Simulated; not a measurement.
# Cs2NdSe: from a guess to a relaxed structure, part 2 of 2

Where does this trial cell of Cs2NdSe go when cell and atoms are let free?

DFT PBE, scalar-relativistic, plane waves, PAW; 4f electrons in the core of a trivalent norm-conserving potential. Earlier steps stand in the parts before.

### 4 Final relaxation

The end of the coarse run is made exact in the group found at a tolerance of 0.06 Å and reduced to its primitive cell.

The input, input.yaml:

```yaml
crystal:
  lattice:
    - [3.9915560539, 0.0, 0.0]
    - [-1.9957780269, 3.4567889433, 0.0]
    - [0.0, 0.0, 29.1145698024]
  atoms:
    - { symbol: Cs, position: [0.3333333333, 0.6666666667, 0.1402696657] }
    - { symbol: Cs, position: [0.6666666667, 0.3333333333, 0.6402696657] }
    - { symbol: Cs, position: [0.3333333333, 0.6666666667, 0.3597303343] }
    - { symbol: Cs, position: [0.6666666667, 0.3333333333, 0.8597303343] }
    - { symbol: Nd, position: [0.0, 0.0, 0.0] }
    - { symbol: Nd, position: [0.0, 0.0, 0.5] }
    - { symbol: Se, position: [0.3333333333, 0.6666666667, 0.25] }
    - { symbol: Se, position: [0.6666666667, 0.3333333333, 0.75] }
basis:
  ecutwfc: 660
kpoints:
  mp_grid: { grid: [12, 12, 2] }
hamiltonian:
  xc: pbe
  pseudopotentials:
    kind: paw
    paw: { Nd: "pseudopotentials/pbe/nc/lanthanide_3plus/Nd.nc.paw" }
scf:
  occupations: { method: gaussian, width: 0.1 }
output:
  forces: true
  stress: true
  eigenvalues: true
  write_density: true
  write_potential: true
  elf: true
  volumetric_format: npy
relax:
  adjacent_minimum: "off"
  f_tol: 0.01
  max_steps: 80
  cell: { stress_tol: 0.05 }
```

Launch:

```sh
$ dft run input.yaml --threads 1 --pin off --max-ram 2560MiB --backend cpu --events-out ev --progress --plain --runs-dir out
```

The log of the run, shortened:

```text
Warning: RAYON_NUM_THREADS=1 ignored (pool sized by the plan → 1); use --threads N
Nd: read from a norm-conserving record beside PAW files; such a site has no one-centre terms, and under a hybrid no exact exchange with its core (scaled_semilocal), whatever hamiltonian.pseudopotentials.frozen_core_exchange says
[...]
Pseudopotentials: kind: paw
Pseudopotential: Cs, paw, valence charge 9, recommended cutoff 420 eV (normal), Cs.paw
Pseudopotential: Nd, nc, valence charge 11, recommended cutoff 653.07327 eV (normal), <dir>
Pseudopotential: Se, paw, valence charge 16, recommended cutoff 420 eV (normal), Se.paw
Functional definition: PBE
[...]
Crystal: 8 atoms, lattice volume = 401.722 Å³
Basis set: ecut = 660 eV, 15523 PW (Γ), exchange–correlation on 72×72×500 points (8 copies of the dense FFT grid, shifted against one another)
[...]
  F+E_penalty+E_count = -35698.26905268 eV   max|allowed force component| = 4.707e-3 eV/Å   (the final SCF, on the basis selected at the relaxed cell)
  cell:  # Å, volume = 407.2210 Å³
    - [4.019541897112423, -2.9069961739828052e-11, 0.0]
    - [-2.0097709485310364, 3.48102539448979, 0.0]
    - [0.0, 0.0, 29.1035770428306]
  atoms:
    - { symbol: Cs, position: [0.3333333333333334, 0.6666666666666667, 0.13998067071289397] }
    - { symbol: Cs, position: [0.6666666666666666, 0.3333333333333333, 0.6399806707128939] }
    - { symbol: Cs, position: [0.3333333333333334, 0.6666666666666667, 0.36001932928710606] }
    - { symbol: Cs, position: [0.6666666666666666, 0.3333333333333333, 0.8600193292871061] }
    - { symbol: Nd, position: [2.5332645421285047e-35, 1.1462081400439111e-35, 7.447832338543639e-21] }
    - { symbol: Nd, position: [2.5374313290526684e-35, 1.958710112718304e-35, 0.5] }
    - { symbol: Se, position: [0.3333333333333334, 0.6666666666666667, 0.25] }
    - { symbol: Se, position: [0.6666666666666666, 0.3333333333333333, 0.7499999999999999] }
```

Wall time 16 min (1 thread of Intel Xeon at 2.50GHz (Skylake/Cascade Lake), shared host); peak memory 1.6 GiB.

Relaxation path:

| step | E - E(step 1) (eV/cell) | largest force component (eV/Å) | pressure (GPa) | volume (Å³) |
| --- | --- | --- | --- | --- |
| 1 | 0.0000 | 0.0181 | 0.14 | 401.72 |
| 2 | -0.0022 | 0.0051 | 0.09 | 403.81 |
| 3 | -0.0036 | 0.0047 | 0.01 | 407.22 |
| 4 | -0.0036 | 0.0047 | 0.01 | 407.22 |

Step 1 is the start. Step 4 repeats the geometry before it on a plane-wave basis chosen anew for that cell, so its energy need not be comparable with the rows above.

|  | before | after | change |
| --- | --- | --- | --- |
| a (Å) | 3.992 | 4.020 | +0.7 % |
| b (Å) | 3.992 | 4.020 | +0.7 % |
| c (Å) | 29.115 | 29.104 | 0.0 % |
| volume (Å³/atom) | 50.22 | 50.90 | +1.4 % |
| shortest distance (Å) | 3.195 | 3.202 | +0.2 % |
| space group (0.01 Å) | P6_3/mmc | P6_3/mmc | same |

Forces and stress were held to the start's 24 operations: a distortion of lower symmetry was not tested.

Density in a lattice plane of the grid's cell (edges 4.02 and 29.10 Å, at 0.333 of the third edge), which holds Cs and Se.

Ten even steps from '0' (0.01 e/Å³) to '9' (41.23 e/Å³):
```
000000
000000
000000
000000
000090
000000
000000
000000
000000
000000
000000
000000
000000
000000
000000
000000
000000
000000
000000
000000
```
Columns run along the first of these edges and rows up along the second, over one cell in 6 and 20 even steps from the bottom left corner. Atoms in the plane (fractional): Cs at (0.67, 0.64), Cs at (0.67, 0.86), Se at (0.67, 0.75).

ELF in the same plane.

Ten even steps from '0' (0.01) to '9' (0.84):
```
323555
101797
808909
101343
707818
101343
808909
101797
323555
141242
323787
121010
898101
121000
787202
121000
898101
121010
323787
141242
```
Columns run along the first of these edges and rows up along the second, over one cell in 6 and 20 even steps from the bottom left corner. Atoms in the plane (fractional): Cs at (0.67, 0.64), Cs at (0.67, 0.86), Se at (0.67, 0.75).

Both are smooth fields of the valence electrons: close to the nuclei they are not physical.

The highest ELF values outside the cores: 0.85 in the shell around Se, 0.9 Å from Se; 0.74 between the atoms, 2.8 Å from Nd.

### 5 Changed: ecutwfc 200 eV, xc rpbe, lower_state_search off

The input, input.yaml:

```yaml
crystal:
  lattice:
    - [4.0195418971, 0.0, 0.0]
    - [-2.0097709485, 3.4810253945, 0.0]
    - [0.0, 0.0, 29.1035770428]
  atoms:
    - { symbol: Cs, position: [0.3333333333, 0.6666666667, 0.1399806707] }
    - { symbol: Cs, position: [0.6666666667, 0.3333333333, 0.6399806707] }
    - { symbol: Cs, position: [0.3333333333, 0.6666666667, 0.3600193293] }
    - { symbol: Cs, position: [0.6666666667, 0.3333333333, 0.8600193293] }
    - { symbol: Nd, position: [0.0, 0.0, 0.0] }
    - { symbol: Nd, position: [0.0, 0.0, 0.5] }
    - { symbol: Se, position: [0.3333333333, 0.6666666667, 0.25] }
    - { symbol: Se, position: [0.6666666667, 0.3333333333, 0.75] }
basis:
  ecutwfc: "200 eV"
kpoints:
  mp_grid: { grid: [12, 12, 2] }
hamiltonian:
  xc: rpbe
  pseudopotentials:
    kind: paw
    paw: { Nd: "pseudopotentials/pbe/nc/lanthanide_3plus/Nd.nc.paw" }
scf:
  occupations: { method: gaussian, width: 0.1 }
  lower_state_search: "off"
output:
  forces: true
  eigenvalues: true
  stress: true
```

Launch:

```sh
$ dft run input.yaml --threads 1 --pin off --max-ram 2560MiB --backend cpu --events-out ev --progress --plain --runs-dir out
```

The log of the run, shortened:

```text
Warning: basis.ecutwfc = 200 eV is below the records' recommended 653.07327 eV, and the density's cutoff is lower with it unless basis.ecutrho_ratio is high enough to keep the records' density cutoff: compare with a run at a higher cutoff
Warning: RAYON_NUM_THREADS=1 ignored (pool sized by the plan → 1); use --threads N
Nd: read from a norm-conserving record beside PAW files; such a site has no one-centre terms, and under a hybrid no exact exchange with its core (scaled_semilocal), whatever hamiltonian.pseudopotentials.frozen_core_exchange says
[...]
[... 4 set-up lines as earlier in the session ...]
Functional definition: RPBE
[...]
Crystal: 8 atoms, lattice volume = 407.221 Å³
[...]
SCF iter  22: F=-35728.391263 eV  HF=-35728.391263 eV  |F-HF|=1.22e-8  |Δ(HF+E_count)|=   1.92e-9  Δρ=6.61e-7  dr2=1.43e-8  ethr=1.11e-10  ⟨swp⟩=19.9  Hψ=13581  notcnv=0
[...]
SCF converged after 22 iterations
Free energy (F): -35728.391263 eV
[...]
E sigma→0 (E₀):  -35728.356449 eV
Entropy (-TS):   -0.069628 eV (-8.704 meV/atom)
Fermi energy:    5.690333 eV
[...]
--- Forces (eV/Å), atoms counted from 1 ---
  atom   1  Cs    -0.00000000     0.00000000    -0.00482661
  atom   2  Cs     0.00000000    -0.00000000    -0.00482661
  atom   3  Cs    -0.00000000     0.00000000     0.00482661
  atom   4  Cs     0.00000000    -0.00000000     0.00482661
  atom   5  Nd    -0.00000000     0.00000000     0.00000000
  atom   6  Nd    -0.00000000     0.00000000     0.00000000
  atom   7  Se     0.00000000    -0.00000000     0.00000000
  atom   8  Se    -0.00000000     0.00000000     0.00000000
[...]
--- Stress (GPa, compression-positive) ---
        1.028027      -0.000000       0.000000
       -0.000000       1.028027       0.000000
        0.000000       0.000000       0.594474
  P = ⅓ Tr σ = 0.8835 GPa (8.835 kbar)
--- Band table (eV; the first three rows and the last of 38) ---
[...]
```

Run time: 2.2 min. Hardware: 1 thread of Intel Xeon at 2.50GHz (Skylake/Cascade Lake), shared host; peak memory 0.52 GiB.

| run | ending | energy change | pressure (GPa) | gap (eV) | force (eV/Å) | cycles | time |
| --- | --- | --- | --- | --- | --- | --- | --- |
| step 4 | converged | - | 0.0 | 0.00 | 0.00 | - | 16 min |
| variant | converged | not comparable | 0.9 | 0.00 | 0.00 | 22 | 2.2 min |

After a change of functional the difference of the totals has no physical meaning; the pressure goes from 0.0 to 0.9 GPa. The cutoff and search for lower states changed too. The cutoff is under what these potentials recommend, as the log warns, so basis error is mixed in.

### 6 What came out

The summary covers parts 1 to 2. Changes of volume or cell count from the first structure of part 1.

| quantity | value |
| --- | --- |
| symmetry at the end (tolerance 0.05 Å) | space group P6_3/mmc (No. 194) |
| conventional cell | a = 4.020 Å, b = 4.020 Å, c = 29.104 Å, α = 90.00°, β = 90.00°, γ = 120.00° |
| volume | 50.90 Å³/atom |
| energy over the elements | +0.37 eV/atom |
| gap on the mesh | none (metal) |

**Reading.** The space group P6_3/mmc (No. 194) is kept, and the volume per atom grows by 39.0 % from the first guess. With a positive formation energy it can't be a ground state. No finished test with a distortion of lower symmetry is shown, so the end may be a saddle point. Spin-orbit coupling is left out for Nd. The lanthanide's 4f electrons sit in the core of its potential, so it is trivalent by construction and shows no f bands or moments.

